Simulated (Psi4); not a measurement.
# MP3/def2-SVPD run of AlCl2F (SMILES [F][Al]([Cl])[Cl])

What is the vertical singlet–triplet gap of AlCl2F at MP3/def2-SVPD? 

The results are computed with Psi4 1.11.

## 1. The system as given

The species is AlCl2F (4 atoms), meant as a singlet with charge 0. As SMILES, `[F][Al]([Cl])[Cl]`. Geometry: relaxed at PBE0-D4/def2-TZVP.

Bond lengths: F1–Al2 1.633 Å, Al2–Cl3 2.065 Å, Al2–Cl4 2.065 Å. Angles: F1–Al2–Cl3 119.2°, F1–Al2–Cl4 119.2°, Cl3–Al2–Cl4 121.5°.

## 2. A single-point energy at MP3/def2-SVPD

job.inp reads:

```
memory 2.2 GB

molecule mol {
  0 1
  F      0.16519986     0.73362948     3.17918075
  Al     0.00907069     0.04068580     0.17687837
  Cl     2.31121064    -2.76597323    -1.25373880
  Cl    -2.48550008     1.99163905    -2.10233921
  units au
  symmetry c1
}

set puream true
set e_convergence 1e-09
set d_convergence 1e-08
set scf_type pk
set num_frozen_docc 16
set mp_type conv

energy("mp3/def2-SVPD")
```

Launch:

```sh
psi4 -n 1 job.inp job.out
```

job.out:

```text
[...]
  Running in c1 symmetry.
[...]
  Nuclear repulsion =  244.295361815582453
[...]
  Multiplicity = 1
[...]
  Nalpha       = 28
  Nbeta        = 28
[...]
    Number of basis functions: 101
[...]
   @RHF iter   1: -1260.09367798549329   -6.68050e-01   4.05743e-03 DIIS/ADIIS
[...]
   @RHF iter  10: -1260.16012939236566   -1.52340e-11   7.90248e-09 DIIS
[...]
    Orbital Energies [Eh]
    ---------------------
    Doubly Occupied:
       1A   -104.817881     2A   -104.817873     3A    -58.569701
       4A    -26.288145     5A    -10.580007     6A    -10.580003
       7A     -8.054367     8A     -8.054362     9A     -8.052418
      10A     -8.052417    11A     -8.052179    12A     -8.052170
      13A     -4.993699    14A     -3.314058    15A     -3.312754
      16A     -3.312363    17A     -1.549461    18A     -1.114199
      19A     -1.101629    20A     -0.713393    21A     -0.662555
      22A     -0.658794    23A     -0.592010    24A     -0.542696
      25A     -0.506190    26A     -0.505049    27A     -0.490417
      28A     -0.480683
[...]
  @RHF Final Energy: -1260.16012939236566
   => Energetics <=
    Nuclear Repulsion Energy =            244.2953618155824529
    One-Electron Energy =               -2233.2680348122494252
    Two-Electron Energy =                 728.8125436043012542
    Total Energy =                      -1260.1601293923656613
[...]
 Multipole Moments:
 ------------------------------------------------------------------------------------
     Multipole            Electronic (a.u.)      Nuclear  (a.u.)        Total (a.u.)
 ------------------------------------------------------------------------------------
 L = 1.  Multiply by 2.5417464519 to convert [e a0] to [Debye]
 Dipole X            :          0.0388245           -0.0483080           -0.0094835
 Dipole Y            :          0.1730681           -0.2145795           -0.0415114
 Dipole Z            :          0.7509934           -0.9299528           -0.1789594
 Magnitude           :                                                    0.1839554
[...]
	SCS-MP2 Total Energy (a.u.)        : -1260.67947322852410
	SOS-MP2 Total Energy (a.u.)        : -1260.66918379989625
[...]
	SOS-PI-MP2 Total Energy (a.u.)     : -1260.70834183124475
[...]
	MP2 Total Energy (a.u.)            : -1260.70005208578027
[...]
	SCS-MP3 Total Energy (a.u.)        : -1260.68503344247370
[...]
	MP3 Total Energy (a.u.)            : -1260.72229294157864
[...]
```

It took 9.9 s on 1 thread of Intel Xeon Platinum 8488C (Sapphire Rapids), shared host; peak memory 0.79 GiB.

## 3. The triplet at the same level

calc.py reads:

```python
import psi4

psi4.set_memory('2200 MB')
psi4.set_num_threads(1)
psi4.set_output_file('run.log', False)

geom = psi4.geometry("""
0 3
F      0.087420     0.388220     1.682350
Al     0.004800     0.021530     0.093600
Cl     1.223040    -1.463690    -0.663450
Cl    -1.315270     1.053930    -1.112510
symmetry c1
no_reorient
no_com
""")

options = {'reference': 'uhf', 'puream': True, 'e_convergence': 1e-09, 'd_convergence': 1e-08, 'scf_type': 'pk', 'num_frozen_docc': 16, 'maxiter': 100, 'mp_type': 'conv'}
psi4.set_options(options)

e_tot, wfn = psi4.energy('mp3/def2-SVPD', molecule=geom, return_wfn=True)
print(f'mp3/def2-SVPD energy: {e_tot:.10f} Eh')
```

Launch:

```sh
python calc.py
```

run.log:

```text
[...]
  Running in c1 symmetry.
[...]
  Nuclear repulsion =  244.295361750994289
[...]
  Multiplicity = 3
[...]
  Nalpha       = 29
  Nbeta        = 27
[...]
    Number of basis functions: 101
[...]
   @UHF iter   1: -1259.79596147736311   -3.70334e-01   4.03048e-03 ADIIS/DIIS
[...]
   @UHF iter  23: -1259.87492476767375   -6.82121e-13   8.47869e-09 DIIS
[...]
   @S^2 Observed:                2.037589622E+00
[...]
    Orbital Energies [Eh]
    ---------------------
    Alpha Occupied:
       1A   -104.896121     2A   -104.896112     3A    -58.534709
       4A    -26.257235     5A    -10.659234     6A    -10.659231
       7A     -8.142628     8A     -8.142608     9A     -8.130107
      10A     -8.130103    11A     -8.126855    12A     -8.126852
      13A     -4.964964    14A     -3.281379    15A     -3.280068
      16A     -3.277107    17A     -1.523039    18A     -1.204205
      19A     -1.194802    20A     -0.701707    21A     -0.652821
      22A     -0.641368    23A     -0.625511    24A     -0.609421
      25A     -0.597624    26A     -0.583749    27A     -0.563746
      28A     -0.550629    29A     -0.175869
    Alpha Virtual:
[...]
  @UHF Final Energy: -1259.87492476767375
   => Energetics <=
    Nuclear Repulsion Energy =            244.2953617509942887
    One-Electron Energy =               -2231.4608198739992986
    Two-Electron Energy =                 727.2905333553313767
    Total Energy =                      -1259.8749247676737468
  UHF NO Occupations:
  HONO-2 :   27  A 1.9851803
  HONO-1 :   28  A 1.0000000
[...]
 Multipole Moments:
 ------------------------------------------------------------------------------------
     Multipole            Electronic (a.u.)      Nuclear  (a.u.)        Total (a.u.)
 ------------------------------------------------------------------------------------
 L = 1.  Multiply by 2.5417464519 to convert [e a0] to [Debye]
 Dipole X            :          1.3047387           -1.3582029           -0.0534642
 Dipole Y            :          5.8051137           -6.0321003           -0.2269865
 Dipole Z            :         25.1711047          -26.1412807           -0.9701759
 Magnitude           :                                                    0.9978089
[...]
	SCS-MP2 Total Energy (a.u.)        : -1260.40252148162222
	SOS-MP2 Total Energy (a.u.)        : -1260.39054631621957
[...]
	SOS-PI-MP2 Total Energy (a.u.)     : -1260.43020951226163
[...]
	MP2 Total Energy (a.u.)            : -1260.42647181242660
[...]
	SCS-MP3 Total Energy (a.u.)        : -1260.40849786024842
[...]
	MP3 Total Energy (a.u.)            : -1260.45037732693118
[...]
```

Standard output:

```text
mp3/def2-SVPD energy: -1260.4503773269 Eh
```

Run time: 19 s. Hardware: 1 thread of Intel Xeon Platinum 8488C (Sapphire Rapids), shared host; peak memory 0.79 GiB.

## 4. Summary of results

At MP3/def2-SVPD, 16 core orbitals frozen:

| quantity | value |
| --- | --- |
| singlet: total energy | -1260.72229 Eh |
| singlet: HOMO energy (Hartree–Fock orbitals) | -13.08 eV |
| singlet: LUMO energy (Hartree–Fock orbitals) | 0.76 eV |
| singlet: HOMO–LUMO gap (Hartree–Fock orbitals) | 13.84 eV |
| singlet: correlation energy (16 core orbitals frozen) | -562.2 mEh |
| triplet: total energy | -1260.45038 Eh |
| triplet: HOMO energy (Hartree–Fock orbitals) (highest over α and β) | -4.79 eV |
| triplet: correlation energy (16 core orbitals frozen) | -575.5 mEh |
| triplet: ⟨S²⟩ of the reference determinant | 2.038 |
| vertical energy of the triplet above the singlet | 7.399 eV |

At this shape the triplet lies 7.40 eV (714 kJ/mol) above the singlet.
